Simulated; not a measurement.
# SiS4: from a guess to a relaxed structure, part 2 of 2

Aim: relax a trial structure of SiS4 and see where it ends.

DFT PBE, scalar-relativistic, plane waves, PAW.

## (4) Final relaxation

The end of the coarse run is made exact in the group found at a tolerance of 0.06 Å and reduced to its primitive cell.

The input, input.yaml:

```yaml
crystal:
  lattice:
    - [0.0, 3.7628638985, 3.7628638985]
    - [3.7628638985, 0.0, 3.7628638985]
    - [3.7628638985, 3.7628638985, 0.0]
  atoms:
    - { symbol: Si, position: [0.25, 0.25, 0.25] }
    - { symbol: S, position: [0.6249358244, 0.1251925268, 0.6249358244] }
    - { symbol: S, position: [0.6249358244, 0.6249358244, 0.6249358244] }
    - { symbol: S, position: [0.1251925268, 0.6249358244, 0.6249358244] }
    - { symbol: S, position: [0.6249358244, 0.6249358244, 0.1251925268] }
basis:
  ecutwfc: 420
kpoints:
  mp_grid: { grid: [10, 10, 10] }
hamiltonian:
  xc: pbe
scf:
  occupations: { method: gaussian, width: 0.1 }
output:
  forces: true
  stress: true
  eigenvalues: true
  write_density: true
  write_potential: true
  elf: true
  volumetric_format: npy
relax:
  adjacent_minimum: "off"
  f_tol: 0.01
  max_steps: 80
  cell: { stress_tol: 0.05 }
```

Started as:

```
$ dft run input.yaml --threads 1 --pin off --max-ram 2560MiB --backend cpu --events-out ev --progress --plain --runs-dir out
```

Log:

```text
Warning: RAYON_NUM_THREADS=1 ignored (pool sized by the plan → 1); use --threads N
Engine: dft, x86_64-unknown-linux-gnu
Pseudopotentials: kind: paw
Pseudopotential: Si, paw, valence charge 4, recommended cutoff 420 eV (normal), Si.paw
Pseudopotential: S, paw, valence charge 6, recommended cutoff 420 eV (normal), S.paw
Functional definition: PBE
  parameter kappa = 0.804
  parameter beta = 0.06672455060314922
  exchange = pbe_x(kappa = kappa, mu = beta*pi^2/3)
  correlation = pbe_c(beta = beta)
Crystal: 5 atoms, lattice volume = 106.558 Å³
Basis set: ecut = 420 eV, 2085 PW (Γ), exchange–correlation on 72×72×72 points (8 copies of the dense FFT grid, shifted against one another)
Bands: 19, of which v1, the nominal top of the filled ones, is band 14 counted from 1 (13 counted from 0)
Symmetry: 24 space group operations
Space group: F-43m (ITA 216), of the structure as read, at distance tolerance 4.7e-5 Å
k-points: 47 of 1000 (time reversal used)
Non-local potential: Si, projectors of the file, l = 0: 2, l = 1: 2, l = 2: 2
Non-local potential: S, projectors of the file, l = 0: 2, l = 1: 2, l = 2: 2
PAW form: soft (Blöchl's): semilocal exchange-correlation on the pseudo side does not see the compensation charge
PAW one-centre angular grid: Si, 110 points (default); XC on 64 Gauss nodes
PAW one-centre angular grid: S, 110 points (default); XC on 64 Gauss nodes
Initial density: superposition of atomic densities (neutral atoms: chi_scale 0, normalization atom), corrected by the library's trained network
Initial wavefunctions: pseudopotential atomic-orbital guess
Functional: x = pbe(κ = 0.804, μ = 0.2195149727645171), c = pbe(β = 0.06672455060314922)
SCF iter   1: F=—  HF=-4239.172563 eV  |F-HF|=—  |Δ(HF+E_count)|=         —  Δρ=6.33e-3  dr2=1.52e-1  ethr=1.77e-3  ⟨swp⟩=7.5  Hψ=5074  notcnv=0
preconditioner: auto → LDOS  [metal: Δε(μ)=0.102 eV  Ē_g=7.755 eV  σ=0.100 eV  W_gap=0.46  n_scr=14 (ndim 8)  ℏωp=19.0 eV  f_vac=0.045  D(μ)=1.29/eV (n_scr^D=8)  β→1.0]
SCF iter   2: F=—  HF=-4239.146026 eV  |F-HF|=—  |Δ(HF+E_count)|=   2.65e-2  Δρ=3.38e-3  dr2=3.52e-2  ethr=5.44e-4  ⟨swp⟩=3.0  Hψ=1890  notcnv=0  defer=10
SCF iter   3: F=—  HF=-4239.139203 eV  |F-HF|=—  |Δ(HF+E_count)|=   6.82e-3  Δρ=5.76e-4  dr2=8.41e-4  ethr=1.26e-4  ⟨swp⟩=2.7  Hψ=1381  notcnv=0  defer=10
SCF iter   4: F=—  HF=-4239.139155 eV  |F-HF|=—  |Δ(HF+E_count)|=   4.84e-5  Δρ=2.72e-4  dr2=1.65e-4  ethr=3.00e-6  ⟨swp⟩=2.0  Hψ=1387  notcnv=0  defer=10
SCF iter   5: F=—  HF=-4239.139116 eV  |F-HF|=—  |Δ(HF+E_count)|=   3.87e-5  Δρ=6.28e-5  dr2=6.72e-6  ethr=5.90e-7  ⟨swp⟩=2.0  Hψ=1385  notcnv=0  defer=10
SCF iter   6: F=—  HF=-4239.139236 eV  |F-HF|=—  |Δ(HF+E_count)|=   1.20e-4  Δρ=1.34e-5  dr2=1.12e-7  ethr=2.40e-8  ⟨swp⟩=2.6  Hψ=1481  notcnv=0  defer=4
SCF iter   7: F=-4239.139236 eV  HF=-4239.139236 eV  |F-HF|=2.73e-9  |Δ(HF+E_count)|=   2.34e-7  Δρ=2.22e-6  dr2=8.06e-9  ethr=3.57e-10  ⟨swp⟩=11.4  Hψ=6772  notcnv=0
SCF 1 converged in 7 iterations: F = -4239.139236 eV  dr2 = 8.06e-9
relax step   1: F+E_penalty+E_count = -4239.13923598 eV  Δ(F+E_penalty+E_count) = +0.000e0 eV  max|allowed force component| = 7.491e-2 eV/Å  Δτ_max = 0.0000 Å  P = -2.308 GPa  Ω = 106.558 Å³  (7 SCF iters, dr2 threshold 1.00e-7 eV, accepted)
Crystal: 5 atoms, lattice volume = 102.633 Å³
Basis set: ecut = 420 eV, 1989 PW (Γ), exchange–correlation on 72×72×72 points (8 copies of the dense FFT grid, shifted against one another)
Initial density: handed on by an earlier stage of this run
Initial wavefunctions: those handed on with the density
iter 1 solved again at ethr=1.80e-5 eV; its pass at ethr=3.10e-3 eV (dr2=5.03e-3 eV) is discarded
SCF iter   1: F=—  HF=-4239.175306 eV  |F-HF|=—  |Δ(HF+E_count)|=         —  Δρ=1.23e-3  dr2=4.94e-3  ethr=1.80e-5  ⟨swp⟩=1.8  Hψ=5568  notcnv=0
preconditioner: auto → LDOS  [metal: Δε(μ)=0.033 eV  Ē_g=7.870 eV  σ=0.100 eV  W_gap=0.18  n_scr=14 (ndim 8)  ℏωp=19.4 eV  f_vac=0.045  D(μ)=2.35/eV (n_scr^D=14)  β→1.0]
SCF iter   2: F=—  HF=-4239.174273 eV  |F-HF|=—  |Δ(HF+E_count)|=   1.03e-3  Δρ=2.50e-4  dr2=7.32e-5  ethr=1.76e-5  ⟨swp⟩=2.3  Hψ=1305  notcnv=0
SCF iter   3: F=—  HF=-4239.174401 eV  |F-HF|=—  |Δ(HF+E_count)|=   1.29e-4  Δρ=1.56e-4  dr2=5.64e-5  ethr=2.62e-7  ⟨swp⟩=2.0  Hψ=1417  notcnv=0
SCF iter   4: F=—  HF=-4239.174389 eV  |F-HF|=—  |Δ(HF+E_count)|=   1.22e-5  Δρ=6.31e-5  dr2=7.84e-6  ethr=2.01e-7  ⟨swp⟩=2.0  Hψ=1401  notcnv=0
SCF iter   5: F=-4239.174389 eV  HF=-4239.174389 eV  |F-HF|=6.25e-8  |Δ(HF+E_count)|=   7.04e-7  Δρ=1.27e-5  dr2=2.85e-7  ethr=1.79e-9  ⟨swp⟩=9.1  Hψ=7333  notcnv=0
SCF 2 converged in 5 iterations: F = -4239.174389 eV  dr2 = 2.85e-7
relax step   2: F+E_penalty+E_count = -4239.17438851 eV  Δ(F+E_penalty+E_count) = -3.515e-2 eV  max|allowed force component| = 3.198e-2 eV/Å  Δτ_max = 0.0052 Å  P = -0.327 GPa  Ω = 102.633 Å³  energy of the carried Pulay correction = +1.502e-4 eV  (5 SCF iters, dr2 threshold 5.00e-7 eV, accepted)
Crystal: 5 atoms, lattice volume = 102.006 Å³
iter 1 solved again at ethr=6.33e-7 eV; its pass at ethr=3.10e-3 eV (dr2=1.77e-4 eV) is discarded
SCF iter   1: F=—  HF=-4239.175394 eV  |F-HF|=—  |Δ(HF+E_count)|=         —  Δρ=2.56e-4  dr2=1.73e-4  ethr=6.33e-7  ⟨swp⟩=2.0  Hψ=5366  notcnv=0
preconditioner: auto → LDOS  [metal: Δε(μ)=0.040 eV  Ē_g=7.911 eV  σ=0.100 eV  W_gap=0.22  n_scr=14 (ndim 8)  ℏωp=19.5 eV  f_vac=0.046  D(μ)=2.22/eV (n_scr^D=14)  β→1.0]
SCF iter   2: F=—  HF=-4239.175431 eV  |F-HF|=—  |Δ(HF+E_count)|=   3.72e-5  Δρ=4.78e-5  dr2=2.58e-6  ethr=6.20e-7  ⟨swp⟩=2.2  Hψ=1298  notcnv=0
SCF iter   3: F=—  HF=-4239.175433 eV  |F-HF|=—  |Δ(HF+E_count)|=   1.63e-6  Δρ=2.43e-5  dr2=1.25e-6  ethr=9.52e-10  ⟨swp⟩=11.9  Hψ=7813  notcnv=0
SCF iter   4: F=—  HF=-4239.175432 eV  |F-HF|=—  |Δ(HF+E_count)|=   1.40e-7  Δρ=1.43e-5  dr2=4.57e-7  ethr=4.47e-9  ⟨swp⟩=2.0  Hψ=1415  notcnv=0
SCF iter   5: F=-4239.175432 eV  HF=-4239.175432 eV  |F-HF|=2.29e-8  |Δ(HF+E_count)|=   9.28e-8  Δρ=4.08e-6  dr2=3.45e-8  ethr=9.52e-10  ⟨swp⟩=9.0  Hψ=6038  notcnv=0
SCF 3 converged in 5 iterations: F = -4239.175432 eV  dr2 = 3.45e-8
relax step   3: F+E_penalty+E_count = -4239.17543236 eV  Δ(F+E_penalty+E_count) = -1.044e-3 eV  max|allowed force component| = 5.531e-3 eV/Å  Δτ_max = 0.0035 Å  P = +0.038 GPa  Ω = 102.006 Å³  energy of the carried Pulay correction = +1.747e-4 eV  (5 SCF iters, dr2 threshold 2.67e-7 eV, accepted)
Initial wavefunctions: pseudopotential atomic-orbital guess (no wavefunctions were taken with the density)
iter 1 solved again at ethr=2.14e-7 eV; its pass at ethr=3.10e-3 eV (dr2=6.00e-5 eV) is discarded
SCF iter   1: F=—  HF=-4239.175202 eV  |F-HF|=—  |Δ(HF+E_count)|=         —  Δρ=1.12e-5  dr2=4.52e-8  ethr=2.14e-7  ⟨swp⟩=3.0  Hψ=7778  notcnv=0
eigensolver tolerance schedule: the retry pair's looser diagonalisation over-reported the residual by 1326.57 of it (diagonalisation noise at 0.10 of the residual, at the tolerance the schedule requests for it); recorded, not acted on — ethr = c·dr2/N_el stays at c = 1.0e-1
preconditioner: auto → LDOS  [metal: Δε(μ)=0.042 eV  Ē_g=7.913 eV  σ=0.100 eV  W_gap=0.22  n_scr=14 (ndim 8)  ℏωp=19.5 eV  f_vac=0.046  D(μ)=2.19/eV (n_scr^D=14)  β→1.0]
SCF iter   2: F=—  HF=-4239.175277 eV  |F-HF|=—  |Δ(HF+E_count)|=   7.54e-5  Δρ=5.09e-6  dr2=5.62e-8  ethr=1.61e-10  ⟨swp⟩=3.3  Hψ=2027  notcnv=0
SCF iter   3: F=—  HF=-4239.175277 eV  |F-HF|=—  |Δ(HF+E_count)|=   1.52e-8  Δρ=1.17e-6  dr2=2.62e-9  ethr=1.61e-10  ⟨swp⟩=2.0  Hψ=1400  notcnv=0
SCF iter   4: F=-4239.175277 eV  HF=-4239.175277 eV  |F-HF|=3.64e-12  |Δ(HF+E_count)|=  5.53e-10  Δρ=2.16e-7  dr2=4.91e-11  ethr=1.00e-12  ⟨swp⟩=5.4  Hψ=5389  notcnv=0
SCF 4 converged in 4 iterations: F = -4239.175277 eV  dr2 = 4.91e-11
relax step   4: F+E_penalty+E_count = -4239.17527748 eV  Δ(F+E_penalty+E_count) = +1.549e-4 eV  max|allowed force component| = 5.539e-3 eV/Å  Δτ_max = 0.0000 Å  P = +0.037 GPa  Ω = 102.006 Å³  stress off target by 3.72e-2 GPa  SCF on the basis re-selected at this cell (its energy is not comparable with the rows above)  (4 SCF iters)
basis re-selected at this cell: Δ(F+E_penalty+E_count) = +1.549e-4 eV, ΔP = -0.001 GPa vs the last step (what re-selecting the basis moved, of the pressure what is left beyond the Pulay correction that the steps carried, after the strain that the cell walked since its last selection, with what the two solves' SCF thresholds leave and, on support functions, any second-order correction that the steps lacked; it is no measure of the basis error at this ecutwfc). This SCF's stress stands 3.72e-2 GPa from its target on what of the cell is left free (relax.cell.stress_tol is 5.00e-2 GPa) and its largest allowed force component is 5.54e-3 eV/Å (relax.f_tol is 1.00e-2 eV/Å): within both
SCF converged after 4 iterations
Free energy (F): -4239.175277 eV
Harris-Foulkes:  -4239.175277 eV  (|F-HF|=3.64e-12)
Internal energy: -4239.164343 eV  (E = F + TS)
E sigma→0 (E₀):  -4239.169810 eV
Entropy (-TS):   -0.010934 eV (-2.187 meV/atom)
Fermi energy:    6.645622 eV
--- Per-component energies (eV) ---
  E_band       = 0.460578
  E_kinetic    = 452.315987
  E_local      = -562.621953  (includes V_loc(G=0)·N_el)
  E_nonlocal   = 144.058791
  E_hartree    = 188.088395
  E_xc         = -438.059022
  E_vxc        = -389.043282  (∫ρ·V_xc dr)
  E_paw        = -2911.539110  (= ΣΔE_a)
  E_vpaw       = -20.425651  (= ΣTr[D̂ρ^β])
  E_aug_tail   = 0.000016  (compensation charges beyond the density's cutoff)
  E_ewald      = -1111.407448
  E_smearing   = -0.010934  (= −TS)
  E_closure    = 0.000000  (closes the sum)
  Σ components = -4239.175277   (vs F -4239.175277, Δ=0.00e0)
--- Forces (eV/Å), atoms counted from 1 ---
  atom   1  Si    -0.00000000     0.00000000     0.00000000
  atom   2  S      0.00553870    -0.00553870     0.00553870
  atom   3  S     -0.00553870    -0.00553870    -0.00553870
  atom   4  S     -0.00553870     0.00553870     0.00553870
  atom   5  S      0.00553870     0.00553870    -0.00553870
  max |Σ_I F_I| component: 1.33e-16 eV/Å
--- Stress (GPa, compression-positive) ---
        0.037160       0.000000       0.000000
        0.000000       0.037160      -0.000000
        0.000000      -0.000000       0.037160
  P = ⅓ Tr σ = 0.0372 GPa (0.372 kbar)
--- Band table (eV; the first three rows and the last of 47) ---
  k-point 0: bands = ["-9.8968", "-5.1177", "-5.1177", "-5.1177", "-2.1177", "-0.0288", "0.5507", "0.5507", "0.5507", "2.4530", "2.4530", "6.6228", "6.6228", "6.6228", "8.0823", "8.0823", "8.0823", "9.5245", "9.5245"]
  k-point 1: bands = ["-9.8445", "-5.3798", "-5.1338", "-5.1338", "-1.8600", "-0.3608", "0.6230", "0.6230", "1.0324", "2.4398", "2.4398", "6.5353", "6.7563", "6.7563", "7.8289", "7.8289", "8.0875", "9.1110", "9.4685"]
  k-point 2: bands = ["-9.6930", "-5.9570", "-5.1747", "-5.1747", "-1.4390", "-0.5604", "0.7975", "0.7975", "1.7969", "2.4672", "2.4672", "6.3114", "6.8152", "6.8152", "7.4399", "7.4399", "8.1010", "8.2397", "9.4163"]
  k-point 46: bands = ["-8.3588", "-8.0938", "-5.6013", "-5.5107", "-1.3258", "0.9407", "1.0374", "2.0492", "3.4550", "3.6671", "3.8721", "4.1816", "4.7608", "6.1681", "6.2636", "7.5464", "7.7701", "7.8952", "8.6883"]
--- Relaxed structure (3 steps of the walk, 3 accepted, 1 SCFs on fresh bases) ---
  F+E_penalty+E_count = -4239.17527748 eV   max|allowed force component| = 5.539e-3 eV/Å   (the final SCF, on the basis selected at the relaxed cell)
  cell:  # Å, volume = 102.0057 Å³
    - [4.280112507632295e-33, 3.7084987596536916, 3.7084987596536916]
    - [3.7084987596536916, 3.0572232197373488e-34, 3.7084987596536916]
    - [3.7084987596536916, 3.7084987596536916, -5.808724117500972e-33]
  atoms:
    - { symbol: Si, position: [0.25, 0.25, 0.25] }
    - { symbol: S, position: [0.624266282075212, 0.12720115377436403, 0.6242662820752121] }
    - { symbol: S, position: [0.624266282075212, 0.624266282075212, 0.624266282075212] }
    - { symbol: S, position: [0.12720115377436403, 0.624266282075212, 0.6242662820752121] }
    - { symbol: S, position: [0.624266282075212, 0.624266282075212, 0.12720115377436403] }
```

Wall time 19 s (1 thread of Intel Xeon 6975P-C (Granite Rapids), shared host); peak memory 0.43 GiB.

Step by step:

```csv
step,energy from step 1 (eV/cell),largest force component (eV/Å),pressure (GPa),volume (Å³)
1,0.0000,0.0749,-2.31,106.56
2,-0.0352,0.0320,-0.33,102.63
3,-0.0362,0.0055,0.04,102.01
4,-0.0360,0.0055,0.04,102.01
```

Step 1 is the start. Step 4 repeats the geometry before it on a plane-wave basis chosen anew for that cell, so its energy need not be comparable with the rows above.

Lengths and angles in the start's conventional setting:

|  | before | after | change |
| --- | --- | --- | --- |
| a (Å) | 7.526 | 7.417 | -1.4 % |
| b (Å) | 7.526 | 7.417 | -1.4 % |
| c (Å) | 7.526 | 7.417 | -1.4 % |
| volume (Å³/atom) | 21.31 | 20.40 | -4.3 % |
| shortest distance (Å) | 2.659 | 2.607 | -2.0 % |
| space group (0.01 Å) | F-43m | F-43m | same |

The run keeps the 24 symmetry operations of the start, so it could not have lowered the symmetry.

The maps below are laid out on this run's own conventional cell (a, b, c = 7.417, 7.417, 7.417 Å).

Density in a lattice plane of the grid's cell (edges 7.42 and 7.42 Å, at 0.124 of the third edge), which holds S.

Values in e/Å³, 12 rows by 12 columns:
```
0.02 0.02 0.05 0.10 0.14 0.16 0.53 0.97 1.02 0.50 0.08 0.03
0.04 0.05 0.13 0.20 0.17 0.14 0.53 1.02 0.96 0.51 0.13 0.08
0.19 0.10 0.20 0.29 0.20 0.10 0.19 0.50 0.51 0.34 0.51 0.50
0.53 0.14 0.17 0.20 0.13 0.05 0.04 0.08 0.13 0.51 0.96 1.02
0.53 0.16 0.14 0.10 0.05 0.02 0.02 0.03 0.08 0.50 1.02 0.97
0.34 0.53 0.53 0.19 0.04 0.02 0.01 0.02 0.04 0.19 0.53 0.53
0.53 0.97 1.02 0.50 0.08 0.03 0.02 0.02 0.05 0.10 0.14 0.16
0.53 1.02 0.96 0.51 0.13 0.08 0.04 0.05 0.13 0.20 0.17 0.14
0.19 0.50 0.51 0.34 0.51 0.50 0.19 0.10 0.20 0.29 0.20 0.10
0.04 0.08 0.13 0.51 0.96 1.02 0.53 0.14 0.17 0.20 0.13 0.05
0.02 0.03 0.08 0.50 1.02 0.97 0.53 0.16 0.14 0.10 0.05 0.02
0.01 0.02 0.04 0.19 0.53 0.53 0.34 0.53 0.53 0.19 0.04 0.02
```
Columns run along the first of these edges and rows up along the second, over one cell in 12 and 12 even steps from the bottom left corner. Atoms in the plane (fractional): S at (0.38, 0.12), S at (0.88, 0.62), S at (0.12, 0.38), S at (0.62, 0.88).

ELF in the same plane.

Values, 12 rows by 12 columns:
```
0.02 0.03 0.11 0.17 0.16 0.14 0.71 0.51 0.59 0.79 0.14 0.04
0.07 0.11 0.52 0.64 0.36 0.16 0.80 0.59 0.53 0.69 0.15 0.14
0.49 0.17 0.64 0.81 0.64 0.17 0.49 0.79 0.69 0.38 0.69 0.79
0.80 0.16 0.36 0.64 0.52 0.11 0.07 0.14 0.15 0.69 0.53 0.59
0.71 0.14 0.16 0.17 0.11 0.03 0.02 0.04 0.14 0.79 0.59 0.51
0.36 0.71 0.80 0.49 0.07 0.02 0.01 0.02 0.07 0.49 0.80 0.71
0.71 0.51 0.59 0.79 0.14 0.04 0.02 0.03 0.11 0.17 0.16 0.14
0.80 0.59 0.53 0.69 0.15 0.14 0.07 0.11 0.52 0.64 0.36 0.16
0.49 0.79 0.69 0.38 0.69 0.79 0.49 0.17 0.64 0.81 0.64 0.17
0.07 0.14 0.15 0.69 0.53 0.59 0.80 0.16 0.36 0.64 0.52 0.11
0.02 0.04 0.14 0.79 0.59 0.51 0.71 0.14 0.16 0.17 0.11 0.03
0.01 0.02 0.07 0.49 0.80 0.71 0.36 0.71 0.80 0.49 0.07 0.02
```
Columns run along the first of these edges and rows up along the second, over one cell in 12 and 12 even steps from the bottom left corner. Atoms in the plane (fractional): S at (0.38, 0.12), S at (0.88, 0.62), S at (0.12, 0.38), S at (0.62, 0.88).

Both are smooth fields of the valence electrons: close to the nuclei they are not physical.

The highest ELF values outside the cores: 0.88 in the shell around S, 0.8 Å from S; 0.88 beside S, off the lines to its neighbours, 0.7 Å from S; 0.85 in the shell around Si, 0.8 Å from Si.

## (5) Changed: ecutrho_ratio 4, pseudopotentials.kind nc, preconditioner kerker_dos

input.yaml: that of step 4 with these lines changed.

```diff
@@ -13,2 +13,3 @@
   ecutwfc: 420
+  ecutrho_ratio: 4
 kpoints:
@@ -17,12 +18,10 @@
   xc: pbe
+  pseudopotentials: { kind: nc }
 scf:
   occupations: { method: gaussian, width: 0.1 }
+  mixing: { preconditioner: kerker_dos }
 output:
   forces: true
+  eigenvalues: true
   stress: true
-  eigenvalues: true
-  write_density: true
-  write_potential: true
-  elf: true
-  volumetric_format: npy
 relax:
```

Started as:

```
$ dft run input.yaml --threads 1 --pin off --max-ram 2560MiB --backend cpu --events-out ev --progress --plain --runs-dir out
```

Log (excerpt; [...] marks lines left out):

```text
Warning: basis.ecutwfc = 420 eV is below the records' recommended 770 eV, and the density's cutoff is lower with it unless basis.ecutrho_ratio is high enough to keep the records' density cutoff: compare with a run at a higher cutoff
Warning: basis.ecutrho_ratio = 4 (ecutrho = 1680 eV) is below the records' recommended 3080 eV
Warning: RAYON_NUM_THREADS=1 ignored (pool sized by the plan → 1); use --threads N
[...]
Pseudopotentials: kind: nc
Pseudopotential: Si, nc, valence charge 4, recommended cutoff 489.804952 eV (normal), Si.nc.paw
Pseudopotential: S, nc, valence charge 6, recommended cutoff 770 eV (normal), S.nc.paw (PseudoDojo's, or run here from an input of PseudoDojo's: the run reads no file of this project's for it)
[... 1 set-up line as earlier in the session ...]
[...]
Crystal: 5 atoms, lattice volume = 106.558 Å³
Basis set: ecut = 420 eV, 2085 PW (Γ), exchange–correlation on 72×72×72 points (8 copies of the dense FFT grid, shifted against one another)
Bands: 19, of which v1, the nominal top of the filled ones, is band 14 counted from 1 (13 counted from 0)
[...]
        0.000000      -0.016854      -0.000000
        0.000000      -0.000000      -0.016854
  P = ⅓ Tr σ = -0.0169 GPa (-0.169 kbar)
--- Band table (eV; the first three rows and the last of 47) ---
  k-point 0: bands = ["-9.8864", "-5.1473", "-5.1473", "-5.1473", "-2.1085", "-0.0700", "0.5470", "0.5470", "0.5470", "2.4396", "2.4396", "6.5973", "6.5973", "6.5973", "8.0260", "8.0260", "8.0260", "9.4569", "9.4569"]
[...]
--- Relaxed structure (5 steps of the walk, 5 accepted, 2 SCFs on fresh bases) ---
  F+E_penalty+E_count = -1307.71308423 eV   max|allowed force component| = 2.448e-7 eV/Å   (the final SCF, on the basis selected at the relaxed cell)
  cell:  # Å, volume = 102.6106 Å³
    - [-7.498121663458585e-33, 3.715814504395494, 3.715814504395494]
    - [3.715814504395494, 7.595521608236064e-34, 3.715814504395494]
    - [3.715814504395494, 3.715814504395494, -1.742933449914144e-32]
  atoms:
    - { symbol: Si, position: [0.25, 0.25, 0.25] }
    - { symbol: S, position: [0.6241818941602632, 0.127454317519211, 0.6241818941602632] }
    - { symbol: S, position: [0.6241818941602632, 0.6241818941602632, 0.6241818941602632] }
    - { symbol: S, position: [0.127454317519211, 0.6241818941602632, 0.6241818941602632] }
    - { symbol: S, position: [0.6241818941602632, 0.6241818941602632, 0.127454317519211] }
```

Run time: 28 s. Hardware: 1 thread of Intel Xeon 6975P-C (Granite Rapids), shared host; peak memory 0.38 GiB.

```
    run     ending   energy change  pressure (GPa)  gap (eV)  force (eV/Å)  cycles  time
 step 4  converged               -             0.0      0.00          0.01       -  19 s
variant  converged  not comparable             0.0      0.00          0.00       -  28 s
```

Total energies don't compare across a change of potentials; the final volume goes from 102.01 to 102.61 Å³. The cutoff is far under what these potentials recommend, so these values carry a basis error that can be large.

## (6) What came out

This closing draws on all 2 parts. Changes of volume or cell count from the first structure of part 1.

| quantity | value |
| --- | --- |
| symmetry at the end (tolerance 0.05 Å) | space group F-43m (No. 216) |
| conventional cell | a = 7.417 Å, b = 7.417 Å, c = 7.417 Å, α = 90.00°, β = 90.00°, γ = 90.00° |
| volume | 20.40 Å³/atom |
| energy over the elements | +0.98 eV/atom |
| gap on the mesh | none (metal) |

The space group F-43m (No. 216) is kept, and the volume per atom shrinks by 7.6 % from the first guess. The formation energy is positive, so the separate elements lie lower. No finished test with a distortion of lower symmetry is shown, so the end may be a saddle point. The final runs have no spin polarisation, so no magnetic state was tried and one may lie lower.
